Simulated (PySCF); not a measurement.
**C2HFZn (SMILES C#[C][Zn][F]) at HF/6-31G(d) (spherical functions)**

What is the vertical ionisation energy of C2HFZn at HF/6-31G* (spherical functions)? Input form: a Python script.

The results are computed with PySCF 2.14.0.

2 further runs of the same task are left out: 2 set aside as unsound or not needed.

## Step 1: The system as given

C2HFZn: 5 atoms, total charge 0, spin state singlet. As SMILES, `C#[C][Zn][F]`. The shape comes from GFN2-xTB, which is rough for such elements, and wasn't checked as a minimum.

Bond lengths: C1–C2 1.198 Å, C2–Zn3 1.887 Å, Zn3–F4 1.676 Å, C1–H5 1.054 Å. Angles: C1–C2–Zn3 177.7°, C2–Zn3–F4 171.7°, C2–C1–H5 179.8°.

## Step 2: A single-point energy at HF/6-31G(d) (spherical functions)

Input file calc.py:

```python
# C#[C][Zn][F]
from pyscf import gto

mol = gto.M(
    atom='''
C    0.997540   0.869350   0.890080
C    0.277390   0.242890   0.165350
Zn  -0.881400  -0.781080  -0.915720
F   -2.020830  -1.752890  -1.669210
H    1.627300   1.421730   1.529500
''',
    max_memory=1860,
    basis='6-31g*',
    verbose=3,
)

mf = mol.RHF()
mf.conv_tol = 1e-10
mf.kernel()
if not mf.converged:
    mf = mf.newton().run(mf.mo_coeff, mf.mo_occ)

e_tot = mf.e_tot
print(f'total energy: {e_tot:.8f} hartree')
```

The run is started by

```console
$ OMP_NUM_THREADS=1 python calc.py
```

What it wrote:

```text
converged SCF energy = -1953.21905907246
total energy: -1953.21905907 hartree
```

It took 1.8 s on 1 thread of Intel Xeon 6975P-C (Granite Rapids), shared host; peak memory 0.15 GiB.

## Step 3: The doublet cation, same level

Input file job.py:

```python
from pyscf import gto

mol = gto.M(
    atom='''
C        0.997540       0.869350       0.890080
C        0.277390       0.242890       0.165350
Zn      -0.881400      -0.781080      -0.915720
F       -2.020830      -1.752890      -1.669210
H        1.627300       1.421730       1.529500
''',
    basis='6-31g*',
    charge=1,
    spin=1,
    max_memory=1860,
    verbose=4,
)

myscf = mol.UHF()
myscf.conv_tol = 1e-10
myscf.kernel()
if not myscf.converged:
    myscf = myscf.newton().run(myscf.mo_coeff, myscf.mo_occ)

e_tot = myscf.e_tot
print('Final energy', e_tot)
```

The run is started by

```console
$ OMP_NUM_THREADS=1 python job.py
```

What it wrote:

```text
PySCF version 2.14.0

[INPUT] num. atoms = 5
[INPUT] num. electrons = 51
[INPUT] charge = 1
[INPUT] spin (= nelec alpha-beta = 2S) = 1
[INPUT] symmetry False subgroup None
[INPUT] Mole.unit = angstrom
[INPUT] Symbol           X                Y                Z      unit          X                Y                Z       unit  Magmom
[INPUT]  1 C      0.997540000000   0.869350000000   0.890080000000 AA    1.885077398299   1.642833406391   1.682007428953 Bohr   0.0
[INPUT]  2 C      0.277390000000   0.242890000000   0.165350000000 AA    0.524191129693   0.458995578396   0.312466214697 Bohr   0.0
[INPUT]  3 Zn    -0.881400000000  -0.781080000000  -0.915720000000 AA   -1.665604606192  -1.476027281375  -1.730460006787 Bohr   0.0
[INPUT]  4 F     -2.020830000000  -1.752890000000  -1.669210000000 AA   -3.818815244305  -3.312482026489  -3.154349744385 Bohr   0.0
[INPUT]  5 H      1.627300000000   1.421730000000   1.529500000000 AA    3.075151322505   2.686680323078   2.890336107522 Bohr   0.0

nuclear repulsion = 205.624844275416
number of shells = 32
number of NR pGTOs = 182
number of NR cGTOs = 78
basis = 6-31g*
ecp = {}

******** <class 'pyscf.scf.uhf.UHF'> ********
method = UHF
initial guess = minao
damping factor = 0
level_shift factor = 0
DIIS = <class 'pyscf.scf.diis.CDIIS'>
diis_start_cycle = 1
diis_space = 8
diis_damp = 0
SCF conv_tol = 1e-10
SCF conv_tol_grad = None
SCF max_cycles = 50
direct_scf = True
direct_scf_tol = 1e-13
number electrons alpha = 26  beta = 25
Set gradient conv threshold to 1e-05
init E= -1953.13349280154
[... the frontier-level lines of each cycle are left out ...]


cycle= 1 E= -1952.71799523504  delta_E= 0.415  |g|= 0.523  |ddm|= 1.58
cycle= 2 E= -1952.84185005442  delta_E= -0.124  |g|= 0.324  |ddm|= 0.685
cycle= 3 E= -1952.87772129802  delta_E= -0.0359  |g|= 0.0562  |ddm|= 0.219
cycle= 4 E= -1952.8796816988  delta_E= -0.00196  |g|= 0.0138  |ddm|= 0.103
cycle= 5 E= -1952.8798526178  delta_E= -0.000171  |g|= 0.00541  |ddm|= 0.027
cycle= 6 E= -1952.87986878194  delta_E= -1.62e-05  |g|= 0.00246  |ddm|= 0.00725
cycle= 7 E= -1952.87987564875  delta_E= -6.87e-06  |g|= 0.00112  |ddm|= 0.00414
cycle= 8 E= -1952.87987928452  delta_E= -3.64e-06  |g|= 0.000753  |ddm|= 0.00293
cycle= 9 E= -1952.87988216582  delta_E= -2.88e-06  |g|= 0.000573  |ddm|= 0.00278
cycle= 10 E= -1952.8798840639  delta_E= -1.9e-06  |g|= 0.00046  |ddm|= 0.00227
cycle= 11 E= -1952.87988612345  delta_E= -2.06e-06  |g|= 0.000292  |ddm|= 0.00354
cycle= 12 E= -1952.87988711532  delta_E= -9.92e-07  |g|= 0.000146  |ddm|= 0.00331
cycle= 13 E= -1952.87988727091  delta_E= -1.56e-07  |g|= 8.26e-05  |ddm|= 0.0011
cycle= 14 E= -1952.87988730591  delta_E= -3.5e-08  |g|= 3.99e-05  |ddm|= 0.000469
cycle= 15 E= -1952.87988731208  delta_E= -6.17e-09  |g|= 1.38e-05  |ddm|= 0.000202
cycle= 16 E= -1952.87988731266  delta_E= -5.79e-10  |g|= 6.35e-06  |ddm|= 5.69e-05
cycle= 17 E= -1952.87988731273  delta_E= -6.68e-11  |g|= 3.7e-06  |ddm|= 1.22e-05
Extra cycle  E= -1952.87988731275  delta_E= -2.59e-11  |g|= 2.97e-06  |ddm|= 4.67e-06
converged SCF energy = -1952.87988731275  <S^2> = 0.75412924  2S+1 = 2.004125
Final energy -1952.8798873127512
```

Wall time 2.3 s (1 thread of Intel Xeon 6975P-C (Granite Rapids), shared host); peak memory 0.15 GiB.

## Step 4: Outcome

Level: HF/6-31G* (spherical functions).

```
                                          quantity           value
                      singlet C2HFZn: total energy  -1953.21906 Eh
                     singlet C2HFZn: dipole moment          1.99 D
                       singlet C2HFZn: HOMO energy       -10.69 eV
                       singlet C2HFZn: LUMO energy         1.94 eV
                     singlet C2HFZn: HOMO–LUMO gap        12.63 eV
                      doublet cation: total energy  -1952.87989 Eh
doublet cation: HOMO energy (highest over α and β)       -19.37 eV
 doublet cation: LUMO energy (lowest over α and β)        -7.97 eV
                              doublet cation: ⟨S²⟩           0.754
vertical ionisation energy (to the doublet cation)        9.229 eV
```

In words: The vertical ionisation energy comes to 9.23 eV (213 kcal/mol). −ε(HOMO) before ionisation, 10.69 eV, is 1.46 eV above this ionisation energy. Mulliken charges (singlet C2HFZn) run from -0.67 on F4 to +1.12 on Zn3.
